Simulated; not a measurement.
# Hf2TaN2: a trial structure relaxed, part 2 of 3

Aim: relax a trial structure of Hf2TaN2 and see where it ends.

DFT PBE, scalar-relativistic, plane waves, PAW. Earlier steps stand in the parts before.

## Step 6: Final relaxation

The end of the coarse run is made exact in the group found at a tolerance of 0.06 Å and reduced to its primitive cell.

File input.yaml:

```yaml
crystal:
  lattice:
    - [3.3682111422, 0.0, 0.0]
    - [-1.6841055711, 2.9169564145, 0.0]
    - [0.0, 0.0, 8.2281806074]
  atoms:
    - { symbol: Hf, position: [0.0, 0.0, 0.8409207202] }
    - { symbol: Hf, position: [0.0, 0.0, 0.1590792798] }
    - { symbol: Ta, position: [0.0, 0.0, 0.5] }
    - { symbol: "N", position: [0.3333333333, 0.6666666667, 0.0] }
    - { symbol: "N", position: [0.6666666667, 0.3333333333, 0.0] }
basis:
  ecutwfc: 420
kpoints:
  mp_grid: { grid: [12, 12, 6] }
hamiltonian:
  xc: pbe
scf:
  occupations: { method: gaussian, width: 0.1 }
output:
  forces: true
  stress: true
  eigenvalues: true
relax:
  adjacent_minimum: "off"
  f_tol: 0.01
  max_steps: 80
  cell: { stress_tol: 0.05 }
```

On the command line:

```
dft run input.yaml --threads 1 --pin off --max-ram 2560MiB --backend cpu --events-out ev --progress --plain --runs-dir out
```

The log of the run:

```text
Warning: RAYON_NUM_THREADS=1 ignored (pool sized by the plan → 1); use --threads N
Engine: dft, x86_64-unknown-linux-gnu
Pseudopotentials: kind: paw
Pseudopotential: Hf, paw, valence charge 26, recommended cutoff 420 eV (normal), Hf.paw
Pseudopotential: Ta, paw, valence charge 13, recommended cutoff 420 eV (normal), Ta.paw
Pseudopotential: N, paw, valence charge 5, recommended cutoff 420 eV (normal), N.paw
Functional definition: PBE
  parameter kappa = 0.804
  parameter beta = 0.06672455060314922
  exchange = pbe_x(kappa = kappa, mu = beta*pi^2/3)
  correlation = pbe_c(beta = beta)
Crystal: 5 atoms, lattice volume = 80.841 Å³
Basis set: ecut = 420 eV, 1587 PW (Γ), exchange–correlation on 48×48×120 points (8 copies of the dense FFT grid, shifted against one another)
Bands: 45, of which v1, the nominal top of the filled ones, is band 38 counted from 1 (37 counted from 0)
Symmetry: 24 space group operations
Space group: P6/mmm (ITA 191), of the structure as read, at distance tolerance 4.3e-5 Å
k-points: 76 of 864
Non-local potential: Hf, projectors of the file, l = 0: 3, l = 1: 2, l = 2: 2, l = 3: 3
Non-local potential: Ta, projectors of the file, l = 0: 3, l = 1: 2, l = 2: 2, l = 3: 1
Non-local potential: N, projectors of the file, l = 0: 2, l = 1: 2, l = 2: 1
PAW form: soft (Blöchl's): semilocal exchange-correlation on the pseudo side does not see the compensation charge
PAW one-centre angular grid: Hf, 590 points (default); XC on 64 Gauss nodes
PAW one-centre angular grid: Ta, 590 points (default); XC on 64 Gauss nodes
PAW one-centre angular grid: N, 110 points (default); XC on 64 Gauss nodes
Initial density: superposition of atomic densities (neutral atoms: chi_scale 0, normalization atom), corrected by the library's trained network
Initial wavefunctions: pseudopotential atomic-orbital guess
Functional: x = pbe(κ = 0.804, μ = 0.2195149727645171), c = pbe(β = 0.06672455060314922)
SCF iter   1: F=—  HF=-42139.964204 eV  |F-HF|=—  |Δ(HF+E_count)|=         —  Δρ=2.67e-2  dr2=5.74e0  ethr=1.77e-3  ⟨swp⟩=4.5  Hψ=13119  notcnv=0
preconditioner: auto → Kerker (q_TF=auto, 2.694 Å⁻¹)  [metal: Δε(μ)=0.006 eV  Ē_g=17.521 eV  σ=0.100 eV  W_gap=0.03  n_scr=36 (ndim 8)  ℏωp=34.3 eV  f_vac=0.000  D(μ)=3.77/eV (n_scr^D=36)]
SCF iter   2: F=—  HF=-42139.764172 eV  |F-HF|=—  |Δ(HF+E_count)|=   2.00e-1  Δρ=1.46e-2  dr2=1.94e0  ethr=1.77e-3  ⟨swp⟩=1.3  Hψ=4077  notcnv=0  defer=21
SCF iter   3: F=—  HF=-42139.653230 eV  |F-HF|=—  |Δ(HF+E_count)|=   1.11e-1  Δρ=2.77e-3  dr2=5.37e-2  ethr=1.77e-3  ⟨swp⟩=2.0  Hψ=3893  notcnv=1  defer=21
SCF iter   4: F=—  HF=-42139.649521 eV  |F-HF|=—  |Δ(HF+E_count)|=   3.71e-3  Δρ=1.79e-3  dr2=4.76e-3  ethr=7.16e-5  ⟨swp⟩=2.0  Hψ=5300  notcnv=0  defer=115
SCF iter   5: F=—  HF=-42139.647580 eV  |F-HF|=—  |Δ(HF+E_count)|=   1.94e-3  Δρ=8.10e-4  dr2=1.08e-3  ethr=6.35e-6  ⟨swp⟩=2.0  Hψ=5153  notcnv=0  defer=115
SCF iter   6: F=—  HF=-42139.647271 eV  |F-HF|=—  |Δ(HF+E_count)|=   3.08e-4  Δρ=2.62e-4  dr2=2.04e-4  ethr=1.44e-6  ⟨swp⟩=2.0  Hψ=5077  notcnv=0  defer=115
SCF iter   7: F=—  HF=-42139.647249 eV  |F-HF|=—  |Δ(HF+E_count)|=   2.24e-5  Δρ=9.21e-5  dr2=1.22e-5  ethr=2.73e-7  ⟨swp⟩=2.0  Hψ=3610  notcnv=0  defer=115
SCF iter   8: F=—  HF=-42139.647222 eV  |F-HF|=—  |Δ(HF+E_count)|=   2.68e-5  Δρ=1.98e-5  dr2=4.44e-7  ethr=1.63e-8  ⟨swp⟩=2.2  Hψ=5089  notcnv=0  defer=115
SCF iter   9: F=-42139.647222 eV  HF=-42139.647222 eV  |F-HF|=4.76e-8  |Δ(HF+E_count)|=   2.28e-8  Δρ=5.16e-6  dr2=2.12e-8  ethr=1.33e-10  ⟨swp⟩=10.6  Hψ=15421  notcnv=0
SCF 1 converged in 9 iterations: F = -42139.647222 eV  dr2 = 2.12e-8
relax step   1: F+E_penalty+E_count = -42139.64722230 eV  Δ(F+E_penalty+E_count) = +0.000e0 eV  max|allowed force component| = 3.562e-1 eV/Å  Δτ_max = 0.0000 Å  P = -0.072 GPa  Ω = 80.841 Å³  (9 SCF iters, dr2 threshold 1.00e-7 eV, accepted)
Crystal: 5 atoms, lattice volume = 80.026 Å³
Initial density: handed on by an earlier stage of this run
Initial wavefunctions: those handed on with the density
iter 1 solved again at ethr=1.19e-3 eV; its pass at ethr=3.10e-3 eV (dr2=8.90e-1 eV) is discarded
SCF iter   1: F=—  HF=-42139.707100 eV  |F-HF|=—  |Δ(HF+E_count)|=         —  Δρ=1.27e-2  dr2=8.85e-1  ethr=1.19e-3  ⟨swp⟩=1.0  Hψ=11915  notcnv=0
preconditioner: auto → Kerker (q_TF=auto, 2.699 Å⁻¹)  [metal: Δε(μ)=0.005 eV  Ē_g=15.388 eV  σ=0.100 eV  W_gap=0.03  n_scr=36 (ndim 8)  ℏωp=32.9 eV  f_vac=0.000  D(μ)=4.06/eV (n_scr^D=36)]
SCF iter   2: F=—  HF=-42139.671598 eV  |F-HF|=—  |Δ(HF+E_count)|=   3.55e-2  Δρ=5.91e-3  dr2=2.72e-1  ethr=1.18e-3  ⟨swp⟩=1.0  Hψ=3420  notcnv=0
SCF iter   3: F=—  HF=-42139.655277 eV  |F-HF|=—  |Δ(HF+E_count)|=   1.63e-2  Δρ=1.27e-3  dr2=4.95e-3  ethr=3.63e-4  ⟨swp⟩=1.5  Hψ=3544  notcnv=0  defer=1
SCF iter   4: F=—  HF=-42139.654546 eV  |F-HF|=—  |Δ(HF+E_count)|=   7.30e-4  Δρ=4.12e-4  dr2=3.98e-4  ethr=6.60e-6  ⟨swp⟩=1.7  Hψ=4129  notcnv=0  defer=2
SCF iter   5: F=—  HF=-42139.654510 eV  |F-HF|=—  |Δ(HF+E_count)|=   3.65e-5  Δρ=2.44e-4  dr2=5.62e-5  ethr=5.31e-7  ⟨swp⟩=2.0  Hψ=5677  notcnv=0  defer=2
SCF iter   6: F=—  HF=-42139.654429 eV  |F-HF|=—  |Δ(HF+E_count)|=   8.04e-5  Δρ=9.62e-5  dr2=7.94e-6  ethr=7.49e-8  ⟨swp⟩=2.7  Hψ=6126  notcnv=0  defer=2
SCF iter   7: F=—  HF=-42139.654428 eV  |F-HF|=—  |Δ(HF+E_count)|=   1.30e-6  Δρ=2.51e-5  dr2=1.06e-6  ethr=1.06e-8  ⟨swp⟩=2.0  Hψ=6048  notcnv=0  defer=2
SCF iter   8: F=-42139.654428 eV  HF=-42139.654428 eV  |F-HF|=1.37e-8  |Δ(HF+E_count)|=   1.34e-7  Δρ=4.53e-6  dr2=2.17e-8  ethr=6.67e-10  ⟨swp⟩=8.6  Hψ=13844  notcnv=0
SCF 2 converged in 8 iterations: F = -42139.654428 eV  dr2 = 2.17e-8
relax step   2: F+E_penalty+E_count = -42139.65442804 eV  Δ(F+E_penalty+E_count) = -7.206e-3 eV  max|allowed force component| = 9.919e-2 eV/Å  Δτ_max = 0.0235 Å  P = +0.292 GPa  Ω = 80.026 Å³  energy of the carried Pulay correction = +1.186e-3 eV  (8 SCF iters, dr2 threshold 5.00e-7 eV, accepted)
Crystal: 5 atoms, lattice volume = 80.342 Å³
iter 1 solved again at ethr=9.39e-5 eV; its pass at ethr=3.10e-3 eV (dr2=7.04e-2 eV) is discarded
SCF iter   1: F=—  HF=-42139.659132 eV  |F-HF|=—  |Δ(HF+E_count)|=         —  Δρ=3.53e-3  dr2=7.02e-2  ethr=9.39e-5  ⟨swp⟩=1.0  Hψ=11549  notcnv=0
preconditioner: auto → Kerker (q_TF=auto, 2.697 Å⁻¹)  [metal: Δε(μ)=0.014 eV  Ē_g=15.495 eV  σ=0.100 eV  W_gap=0.08  n_scr=36 (ndim 8)  ℏωp=32.9 eV  f_vac=0.000  D(μ)=3.98/eV (n_scr^D=36)]
SCF iter   2: F=—  HF=-42139.656385 eV  |F-HF|=—  |Δ(HF+E_count)|=   2.75e-3  Δρ=1.65e-3  dr2=2.17e-2  ethr=9.37e-5  ⟨swp⟩=1.0  Hψ=3420  notcnv=0
SCF iter   3: F=—  HF=-42139.655235 eV  |F-HF|=—  |Δ(HF+E_count)|=   1.15e-3  Δρ=4.36e-4  dr2=4.07e-4  ethr=2.90e-5  ⟨swp⟩=1.2  Hψ=3432  notcnv=0
SCF iter   4: F=—  HF=-42139.655098 eV  |F-HF|=—  |Δ(HF+E_count)|=   1.37e-4  Δρ=2.78e-4  dr2=1.68e-4  ethr=5.43e-7  ⟨swp⟩=2.0  Hψ=6020  notcnv=0
SCF iter   5: F=—  HF=-42139.655029 eV  |F-HF|=—  |Δ(HF+E_count)|=   6.91e-5  Δρ=1.13e-4  dr2=2.20e-5  ethr=2.24e-7  ⟨swp⟩=2.0  Hψ=5193  notcnv=0
SCF iter   6: F=—  HF=-42139.655025 eV  |F-HF|=—  |Δ(HF+E_count)|=   4.25e-6  Δρ=6.11e-5  dr2=2.27e-6  ethr=2.94e-8  ⟨swp⟩=2.0  Hψ=6208  notcnv=0
SCF iter   7: F=-42139.655021 eV  HF=-42139.655021 eV  |F-HF|=2.43e-7  |Δ(HF+E_count)|=   3.34e-6  Δρ=1.09e-5  dr2=9.48e-8  ethr=6.67e-10  ⟨swp⟩=7.1  Hψ=15695  notcnv=0
SCF 3 converged in 7 iterations: F = -42139.655021 eV  dr2 = 9.48e-8
relax step   3: F+E_penalty+E_count = -42139.65502119 eV  Δ(F+E_penalty+E_count) = -5.931e-4 eV  max|allowed force component| = 6.648e-3 eV/Å  Δτ_max = 0.0060 Å  P = -0.022 GPa  Ω = 80.342 Å³  energy of the carried Pulay correction = +7.250e-4 eV  (7 SCF iters, dr2 threshold 5.00e-7 eV, accepted)
Crystal: 5 atoms, lattice volume = 80.334 Å³
iter 1 solved again at ethr=1.85e-7 eV; its pass at ethr=3.10e-3 eV (dr2=1.38e-4 eV) is discarded
SCF iter   1: F=—  HF=-42139.655074 eV  |F-HF|=—  |Δ(HF+E_count)|=         —  Δρ=1.74e-4  dr2=1.40e-4  ethr=1.85e-7  ⟨swp⟩=1.0  Hψ=11439  notcnv=0
preconditioner: auto → Kerker (q_TF=auto, 2.697 Å⁻¹)  [metal: Δε(μ)=0.013 eV  Ē_g=15.471 eV  σ=0.100 eV  W_gap=0.07  n_scr=36 (ndim 8)  ℏωp=32.9 eV  f_vac=0.000  D(μ)=4.24/eV (n_scr^D=38)]
SCF iter   2: F=—  HF=-42139.655071 eV  |F-HF|=—  |Δ(HF+E_count)|=   2.15e-6  Δρ=7.92e-5  dr2=4.11e-5  ethr=1.85e-7  ⟨swp⟩=1.0  Hψ=3420  notcnv=0
SCF iter   3: F=—  HF=-42139.655044 eV  |F-HF|=—  |Δ(HF+E_count)|=   2.76e-5  Δρ=1.83e-5  dr2=1.02e-6  ethr=5.48e-8  ⟨swp⟩=1.2  Hψ=3435  notcnv=0
SCF iter   4: F=—  HF=-42139.655039 eV  |F-HF|=—  |Δ(HF+E_count)|=   4.42e-6  Δρ=1.00e-5  dr2=1.68e-7  ethr=1.36e-9  ⟨swp⟩=2.1  Hψ=5239  notcnv=0
SCF iter   5: F=—  HF=-42139.655039 eV  |F-HF|=—  |Δ(HF+E_count)|=   1.11e-7  Δρ=5.19e-6  dr2=4.15e-8  ethr=2.24e-10  ⟨swp⟩=2.0  Hψ=6189  notcnv=0
SCF iter   6: F=-42139.655039 eV  HF=-42139.655039 eV  |F-HF|=5.97e-10  |Δ(HF+E_count)|=   9.06e-9  Δρ=1.20e-6  dr2=1.57e-9  ethr=2.32e-11  ⟨swp⟩=4.1  Hψ=12261  notcnv=0
SCF 4 converged in 6 iterations: F = -42139.655039 eV  dr2 = 1.57e-9
relax step   4: F+E_penalty+E_count = -42139.65503921 eV  Δ(F+E_penalty+E_count) = -1.803e-5 eV  max|allowed force component| = 4.788e-4 eV/Å  Δτ_max = 0.0002 Å  P = +0.007 GPa  Ω = 80.334 Å³  energy of the carried Pulay correction = +7.366e-4 eV  (6 SCF iters, dr2 threshold 1.74e-8 eV, accepted)
Initial wavefunctions: pseudopotential atomic-orbital guess (no wavefunctions were taken with the density)
iter 1 solved again at ethr=4.38e-9 eV; its pass at ethr=3.10e-3 eV (dr2=3.29e-6 eV) is discarded
SCF iter   1: F=—  HF=-42139.654425 eV  |F-HF|=—  |Δ(HF+E_count)|=         —  Δρ=2.12e-5  dr2=9.37e-8  ethr=4.38e-9  ⟨swp⟩=4.2  Hψ=25108  notcnv=0
preconditioner: auto → Kerker (q_TF=auto, 2.697 Å⁻¹)  [metal: Δε(μ)=0.007 eV  Ē_g=15.474 eV  σ=0.100 eV  W_gap=0.04  n_scr=36 (ndim 8)  ℏωp=32.9 eV  f_vac=0.000  D(μ)=4.25/eV (n_scr^D=38)]
SCF iter   2: F=—  HF=-42139.654400 eV  |F-HF|=—  |Δ(HF+E_count)|=   2.54e-5  Δρ=1.12e-5  dr2=3.41e-8  ethr=1.25e-10  ⟨swp⟩=2.0  Hψ=6206  notcnv=0
SCF iter   3: F=—  HF=-42139.654400 eV  |F-HF|=—  |Δ(HF+E_count)|=   1.72e-8  Δρ=5.63e-6  dr2=5.43e-9  ethr=4.55e-11  ⟨swp⟩=2.6  Hψ=6212  notcnv=0
SCF iter   4: F=—  HF=-42139.654400 eV  |F-HF|=—  |Δ(HF+E_count)|=   7.43e-9  Δρ=9.47e-7  dr2=4.07e-10  ethr=7.24e-12  ⟨swp⟩=2.0  Hψ=5335  notcnv=0
iter 5 did not close the SCF: its close was put off for the readings that it lacked (scf_convergence_deferred on its scf_iter line)
SCF iter   5: F=-42139.654400 eV  HF=-42139.654400 eV  |F-HF|=7.28e-12  |Δ(HF+E_count)|=  1.38e-10  Δρ=1.76e-7  dr2=1.65e-11  ethr=1.00e-12  ⟨swp⟩=2.0  Hψ=6043  notcnv=0
SCF iter   6: F=-42139.654400 eV  HF=-42139.654400 eV  |F-HF|=1.46e-11  |Δ(HF+E_count)|=  7.28e-12  Δρ=7.29e-8  dr2=6.84e-12  ethr=1.00e-12  ⟨swp⟩=3.3  Hψ=12774  notcnv=0
SCF 5 converged in 6 iterations: F = -42139.654400 eV  dr2 = 6.84e-12
relax step   5: F+E_penalty+E_count = -42139.65439997 eV  Δ(F+E_penalty+E_count) = +6.392e-4 eV  max|allowed force component| = 8.601e-4 eV/Å  Δτ_max = 0.0000 Å  P = -0.006 GPa  Ω = 80.334 Å³  stress off target by 4.28e-2 GPa  SCF on the basis re-selected at this cell (its energy is not comparable with the rows above)  (6 SCF iters)
basis re-selected at this cell: Δ(F+E_penalty+E_count) = +6.392e-4 eV, ΔP = -0.013 GPa vs the last step (what re-selecting the basis moved, of the pressure what is left beyond the Pulay correction that the steps carried, after the strain that the cell walked since its last selection, with what the two solves' SCF thresholds leave and, on support functions, any second-order correction that the steps lacked; it is no measure of the basis error at this ecutwfc). This SCF's stress stands 4.28e-2 GPa from its target on what of the cell is left free (relax.cell.stress_tol is 5.00e-2 GPa) and its largest allowed force component is 8.60e-4 eV/Å (relax.f_tol is 1.00e-2 eV/Å): within both
SCF converged after 6 iterations
Free energy (F): -42139.654400 eV
Harris-Foulkes:  -42139.654400 eV  (|F-HF|=1.46e-11)
Internal energy: -42139.633149 eV  (E = F + TS)
E sigma→0 (E₀):  -42139.643775 eV
Entropy (-TS):   -0.021251 eV (-4.250 meV/atom)
Fermi energy:    16.999514 eV
--- Per-component energies (eV) ---
  E_band       = -154.581748
  E_kinetic    = 1467.707054
  E_local      = -15515.646482  (includes V_loc(G=0)·N_el)
  E_nonlocal   = -2381.361833
  E_hartree    = 7229.975275
  E_xc         = -936.008275
  E_vxc        = -886.029251  (∫ρ·V_xc dr)
  E_paw        = -22502.712738  (= ΣΔE_a)
  E_vpaw       = 2700.798146  (= ΣTr[D̂ρ^β])
  E_aug_tail   = 0.000328  (compensation charges beyond the density's cutoff)
  E_ewald      = -9501.586479
  E_smearing   = -0.021251  (= −TS)
  E_closure    = 0.000000  (closes the sum)
  Σ components = -42139.654400   (vs F -42139.654400, Δ=0.00e0)
--- Forces (eV/Å), atoms counted from 1 ---
  atom   1  Hf     0.00000000     0.00000000    -0.00086007
  atom   2  Hf     0.00000000    -0.00000000     0.00086007
  atom   3  Ta     0.00000000     0.00000000     0.00000000
  atom   4  N     -0.00000000     0.00000000    -0.00000000
  atom   5  N      0.00000000    -0.00000000     0.00000000
  max |Σ_I F_I| component: 1.11e-16 eV/Å
--- Stress (GPa, compression-positive) ---
       -0.030472      -0.000000       0.000000
       -0.000000      -0.030472       0.000000
        0.000000       0.000000       0.042800
  P = ⅓ Tr σ = -0.0060 GPa (-0.060 kbar)
--- Band table (eV; the first three rows and the last of 76) ---
  k-point 0: bands = ["-51.1022", "-45.2667", "-45.1756", "-17.4940", "-17.4605", "-17.4605", "-14.5731", "-13.8853", "-13.8853", "-13.7463", "-13.7463", "-13.3789", "-1.7081", "4.6502", "4.7708", "4.7815", "4.7815", "4.8431", "4.8442", "4.8442", "4.8449", "4.8461", "4.8582", "4.8582", "4.9006", "4.9210", "4.9210", "6.9510", "8.7403", "10.0991", "10.0991", "11.5143", "14.3884", "14.3884", "14.8750", "15.5568", "16.0248", "16.0929", "17.7825", "17.7825", "18.0990", "18.0990", "18.7902", "18.7902", "20.7718"]
  k-point 1: bands = ["-51.1022", "-45.2667", "-45.1755", "-17.4963", "-17.4605", "-17.4605", "-14.5593", "-13.8855", "-13.8855", "-13.7462", "-13.7462", "-13.3917", "-1.7067", "4.6502", "4.7708", "4.7815", "4.7815", "4.8432", "4.8441", "4.8441", "4.8449", "4.8465", "4.8582", "4.8582", "4.8993", "4.9212", "4.9212", "6.9511", "8.7205", "10.0992", "10.0992", "11.6140", "14.3790", "14.3790", "14.9259", "15.2316", "16.0930", "16.2198", "17.7146", "17.7146", "18.1857", "18.1857", "18.8765", "18.8765", "20.4763"]
  k-point 2: bands = ["-51.1022", "-45.2668", "-45.1754", "-17.5007", "-17.4605", "-17.4605", "-14.5306", "-13.8858", "-13.8858", "-13.7458", "-13.7458", "-13.4180", "-1.7039", "4.6502", "4.7708", "4.7815", "4.7815", "4.8432", "4.8438", "4.8438", "4.8449", "4.8474", "4.8582", "4.8582", "4.8966", "4.9216", "4.9216", "6.9511", "8.6830", "10.0994", "10.0994", "11.8353", "14.3605", "14.3605", "14.5989", "15.3700", "16.0933", "16.1766", "17.6255", "17.6255", "18.3142", "18.3142", "19.0749", "19.0749", "20.0819"]
  k-point 75: bands = ["-51.0901", "-45.2432", "-45.1536", "-17.6151", "-17.6151", "-17.4674", "-14.3545", "-14.2214", "-14.2214", "-14.0075", "-14.0075", "-13.3725", "1.0345", "1.0345", "4.7782", "4.8006", "4.8229", "4.8287", "4.8306", "4.8306", "4.8425", "4.8587", "4.8587", "4.8906", "4.8906", "4.9074", "4.9074", "4.9310", "8.5696", "12.1022", "12.1022", "14.0106", "14.0106", "16.0148", "16.0148", "16.1186", "16.4279", "16.4279", "17.4347", "18.9195", "18.9195", "20.0461", "20.0461", "20.6396", "20.8241"]
--- Relaxed structure (4 steps of the walk, 4 accepted, 1 SCFs on fresh bases) ---
  F+E_penalty+E_count = -42139.65439997 eV   max|allowed force component| = 8.601e-4 eV/Å   (the final SCF, on the basis selected at the relaxed cell)
  cell:  # Å, volume = 80.3341 Å³
    - [3.3568899984800877, -4.00065257637567e-34, 9.126488689856997e-34]
    - [-1.6784449992400439, 2.907152016393662, -8.67753612582118e-34]
    - [2.2905861521248408e-33, -9.77316758239932e-34, 8.23180343902552]
  atoms:
    - { symbol: Hf, position: [-1.1954758026344165e-35, -1.1444389616871183e-34, 0.8388195957725825] }
    - { symbol: Hf, position: [-1.2154900764047781e-34, -1.1444389616871179e-34, 0.16118040422741745] }
    - { symbol: Ta, position: [8.270093279857662e-34, 2.8170805210759823e-34, 0.49999999999999994] }
    - { symbol: N, position: [0.3333333333333333, 0.6666666666666667, 4.638633949523816e-35] }
    - { symbol: N, position: [0.6666666666666667, 0.3333333333333333, 4.3460525703160055e-35] }
```

Wall time 3 min (1 thread of Intel Xeon at 2.50GHz (Skylake/Cascade Lake), shared host); peak memory 0.55 GiB.

Relaxation path:

```
step  E - E(step 1) (eV/cell)  largest force component (eV/Å)  pressure (GPa)  volume (Å³)
   1                   0.0000                          0.3562           -0.07        80.84
   2                  -0.0072                          0.0992            0.29        80.03
   3                  -0.0078                          0.0066           -0.02        80.34
   4                  -0.0078                          0.0005            0.01        80.33
   5                  -0.0072                          0.0009           -0.01        80.33
```

Step 1 is the start. Step 5 repeats the geometry before it on a plane-wave basis chosen anew for that cell, so its energy need not be comparable with the rows above.

|  | before | after | change |
| --- | --- | --- | --- |
| a (Å) | 3.368 | 3.357 | -0.3 % |
| b (Å) | 3.368 | 3.357 | -0.3 % |
| c (Å) | 8.228 | 8.232 | 0.0 % |
| volume (Å³/atom) | 16.17 | 16.07 | -0.6 % |
| shortest distance (Å) | 1.945 | 1.938 | -0.3 % |
| space group (0.01 Å) | P6/mmm | P6/mmm | same |

The run keeps the 24 symmetry operations of the start, so it could not have lowered the symmetry.

## Step 7: Changing settings: mp_grid.shift [0.5, 0.5, 0.5], dispersion d3bj

File input.yaml:

```yaml
crystal:
  lattice:
    - [3.3568899985, 0.0, 0.0]
    - [-1.6784449992, 2.9071520164, 0.0]
    - [0.0, 0.0, 8.231803439]
  atoms:
    - { symbol: Hf, position: [0.0, 0.0, 0.8388195958] }
    - { symbol: Hf, position: [0.0, 0.0, 0.1611804042] }
    - { symbol: Ta, position: [0.0, 0.0, 0.5] }
    - { symbol: "N", position: [0.3333333333, 0.6666666667, 0.0] }
    - { symbol: "N", position: [0.6666666667, 0.3333333333, 0.0] }
basis:
  ecutwfc: 420
kpoints:
  mp_grid: { grid: [12, 12, 6], shift: [0.5, 0.5, 0.5] }
hamiltonian:
  xc: pbe
  dispersion: d3bj
scf:
  occupations: { method: gaussian, width: 0.1 }
output:
  forces: true
  eigenvalues: true
  stress: true
```

On the command line:

```
dft run input.yaml --threads 1 --pin off --max-ram 2560MiB --backend cpu --events-out ev --progress --plain --runs-dir out
```

The log of the run, cut to the lines that bear on the results:

```text
Warning: crystal.symmetry: narrowed to the stabiliser of the k-point mesh — unitary ops 24 → 8; excluded 16 operations that carry a point of the 12×12×6 mesh (shift [0.5, 0.5, 0.5]) off the mesh (the run samples exactly the mesh kpoints.mp_grid names, as under crystal.symmetry.detect: [...]
Warning: RAYON_NUM_THREADS=1 ignored (pool sized by the plan → 1); use --threads N
[...]
Pseudopotentials: kind: paw
Pseudopotential: Hf, paw, valence charge 26, recommended cutoff 420 eV (normal), Hf.paw
Pseudopotential: Ta, paw, valence charge 13, recommended cutoff 420 eV (normal), Ta.paw
[...]
Entropy (-TS):   -0.014946 eV (-2.989 meV/atom)
Fermi energy:    17.002040 eV
[...]
--- Forces (eV/Å), atoms counted from 1 ---
  atom   1  Hf     0.00000000     0.00000000     0.03708565
  atom   2  Hf    -0.00000000     0.00000000    -0.03708565
  atom   3  Ta     0.00000000     0.00000000     0.00000000
  atom   4  N     -0.03118528     0.01800483     0.00000000
  atom   5  N      0.03118528    -0.01800483    -0.00000000
[...]
--- Stress (GPa, compression-positive) ---
       -3.698700      -0.056450      -0.000000
       -0.056450      -3.763883       0.000000
       -0.000000       0.000000      -3.361851
  P = ⅓ Tr σ = -3.6081 GPa (-36.081 kbar)
--- Band table (eV; the first three rows and the last of 126) ---
[...]
```

It took 48 s on 1 thread of Intel Xeon at 2.50GHz (Skylake/Cascade Lake), shared host; peak memory 0.62 GiB.

```tsv
run	ending	energy change	pressure (GPa)	gap (eV)	force (eV/Å)	cycles	time
step 6	converged	0	0.0	0.00	0.00	-	3 min
variant	converged	-353.4 meV/atom (offset of the dispersion model)	-3.6	0.00	0.04	9	48 s
```

Changing the k-point mesh and dispersion term moves the energy by -353.4 meV/atom, and the pressure goes from 0.0 to -3.6 GPa and the largest force goes from 0.00 to 0.04 eV/Å.

[end of part 2 of 3]
